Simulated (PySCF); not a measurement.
**CdHOF (SMILES [OH][Cd][F]) at 6 levels**

We compute a comparison of 6 runs (BLYP/def2-SVP, CAM-B3LYP/def2-SVP, M06-2X/def2-SVP, PBE0/def2-SVP, TPSS/def2-SVP, SCS-MP2/def2-SVP) of CdHOF. 

Program for the calculation: PySCF 2.14.0.

3 further runs of the same task are left out: 3 set aside as unsound or not needed.

### Step 1. Starting point

CdHOF has 4 atoms, charge 0, and is taken as a singlet. As SMILES, `[OH][Cd][F]`. The Cd2–F3 distance was set to 2.892 Å, away from the relaxed value. At this shape a bond of the SMILES string is far longer than usual.

Bond lengths: O1–Cd2 1.952 Å, O1–H4 0.960 Å. Angles: Cd2–O1–H4 112.1°.

### Step 2. A single-point energy at BLYP/def2-SVP (core potential) (run 1)

File run.py:

```python
from pyscf import gto, dft

system = gto.M(
    atom=[
    ('O', (-1.602334, 1.121791, -1.243540)),
    ('Cd', (-0.174434, 0.219091, -0.265440)),
    ('F', (2.065500, -1.026500, 1.074500)),
    ('H', (-2.473234, 0.870891, -0.925840)),
],
    spin=0,
    verbose=3,
    max_memory=1860,
    ecp={'Cd': 'def2-svp'},
    basis='def2-svp',
    charge=0,
)

mf = dft.RKS(system, xc='blyp')
mf.conv_tol = 1e-10
mf.grids.level = 5
mf.kernel()
if not mf.converged:
    mf = mf.newton().run(mf.mo_coeff, mf.mo_occ)

etot = mf.e_tot
print('E = %.10f Eh' % etot)
```

Started as:

```bash
$ OMP_NUM_THREADS=1 python run.py
```

The log of the run:

```text
converged SCF energy = -343.111895789042
E = -343.1118957890 Eh
```

Run time: 17 s. Hardware: 1 thread of AMD EPYC 7R43 (Zen 3), shared host; peak memory 0.32 GiB.

### Step 3. A single-point energy at CAM-B3LYP/def2-SVP (core potential) (run 2)

File input.py:

```python
from pyscf import gto, dft

mol = gto.Mole()
mol.atom = 'O -1.602334 1.121791 -1.243540; Cd -0.174434 0.219091 -0.265440; F 2.065500 -1.026500 1.074500; H -2.473234 0.870891 -0.925840'
mol.spin = 0
mol.verbose = 4
mol.charge = 0
mol.ecp = {'Cd': 'def2-svp'}
mol.max_memory = 1860
mol.basis = 'def2-svp'
mol.build()

mf = dft.RKS(mol, xc='cam-b3lyp')
mf.grids.level = 5
mf.conv_tol = 1e-10
mf.kernel()
if not mf.converged:
    mf = mf.newton().run(mf.mo_coeff, mf.mo_occ)

energy = mf.e_tot
print('Final energy', energy)
```

Started as:

```bash
$ OMP_NUM_THREADS=1 python input.py
```

The log of the run:

```text
PySCF version 2.14.0

[... 80 lines left out ...]
converged SCF energy = -343.067847690686
Final energy -343.06784769068565
```

Wall time 17 s (1 thread of AMD EPYC 7R43 (Zen 3), shared host); peak memory 0.33 GiB.

Runs 3 to 5 aren't shown in full; the table further down has their settings and results.

### Step 4. The energy at SCS-MP2/def2-SVP (core potential) (run 6)

File job.py:

```python
from pyscf import gto, scf, mp

molecule = gto.M(
    atom='''
O     -1.602334     1.121791    -1.243540
Cd    -0.174434     0.219091    -0.265440
F      2.065500    -1.026500     1.074500
H     -2.473234     0.870891    -0.925840
''',
    ecp={'Cd': 'def2-svp'},
    basis='def2-svp',
    verbose=4,
    max_memory=1860,
)

hf = scf.RHF(molecule)
hf.conv_tol = 1e-10
hf.kernel()
if not hf.converged:
    hf = hf.newton().run(hf.mo_coeff, hf.mo_occ)

pt = mp.MP2(hf, frozen=2).run()
energy = hf.e_tot + 1.2 * pt.e_corr_os + pt.e_corr_ss / 3
print('E(%s) = %.9f' % ('SCS-MP2', energy))
```

Started as:

```bash
$ OMP_NUM_THREADS=1 python job.py
```

The log of the run:

```text
PySCF version 2.14.0

[... 66 lines left out ...]
converged SCF energy = -341.457307847512
[... 1 line left out ...]
******** <class 'pyscf.mp.mp2.RMP2'> ********
nocc = 17, nmo = 62
frozen orbitals 2
E(RMP2) = -342.205127928737  E_corr = -0.747820081224967
E(SCS-RMP2) = -342.152613354482  E_corr = -0.695305506970053
E_corr(same-spin) = -0.23316760442297
E_corr(oppo-spin) = -0.514652476801997
E(SCS-MP2) = -342.152613354
```

It took 1.5 s on 1 thread of AMD EPYC 7R43 (Zen 3), shared host; peak memory 0.14 GiB.

### Step 5. The series

```csv
run,level,integration grid,frozen core orbitals,energy (Eh),dipole moment (D) of the reference,HOMO energy (eV),LUMO energy (eV),wall time
1,BLYP/def2-SVP (core potential),5,–,-343.111896,4.48,-5.50,-4.64,17 s
2,CAM-B3LYP/def2-SVP (core potential),5,–,-343.067848,5.07,-8.73,-3.00,17 s
3,M06-2X/def2-SVP (core potential),5,–,-343.007679,5.24,-8.79,-3.18,24 s
4,PBE0/def2-SVP (core potential),5,–,-342.972279,4.97,-7.31,-3.91,15 s
5,TPSS/def2-SVP (core potential),5,–,-343.108647,4.59,-5.60,-4.50,26 s
6,SCS-MP2/def2-SVP (core potential),–,2,-342.152613,6.31,-10.64,-0.94,1.5 s
```

### Step 6. What came out

```
                                          quantity          value
                               run 6: total energy  -342.15261 Eh
       run 6: dipole moment (Hartree–Fock density)         6.31 D
        run 6: HOMO energy (Hartree–Fock orbitals)      -10.64 eV
        run 6: LUMO energy (Hartree–Fock orbitals)       -0.94 eV
      run 6: HOMO–LUMO gap (Hartree–Fock orbitals)        9.71 eV
run 6: correlation energy (2 core orbitals frozen)     -695.3 mEh
```

In words: Over runs 1, 2, 3, 4, 5 the dipole moment (its size) runs from 4.48 D (BLYP/def2-SVP) to 5.24 D (M06-2X/def2-SVP). Over runs 1, 2, 3, 4, 5 the HOMO–LUMO gap runs from 0.86 eV (BLYP/def2-SVP) to 5.73 eV (CAM-B3LYP/def2-SVP). Totals of different functionals can't be ranked against each other. All runs together took 1.7 min, the longest 26 s.
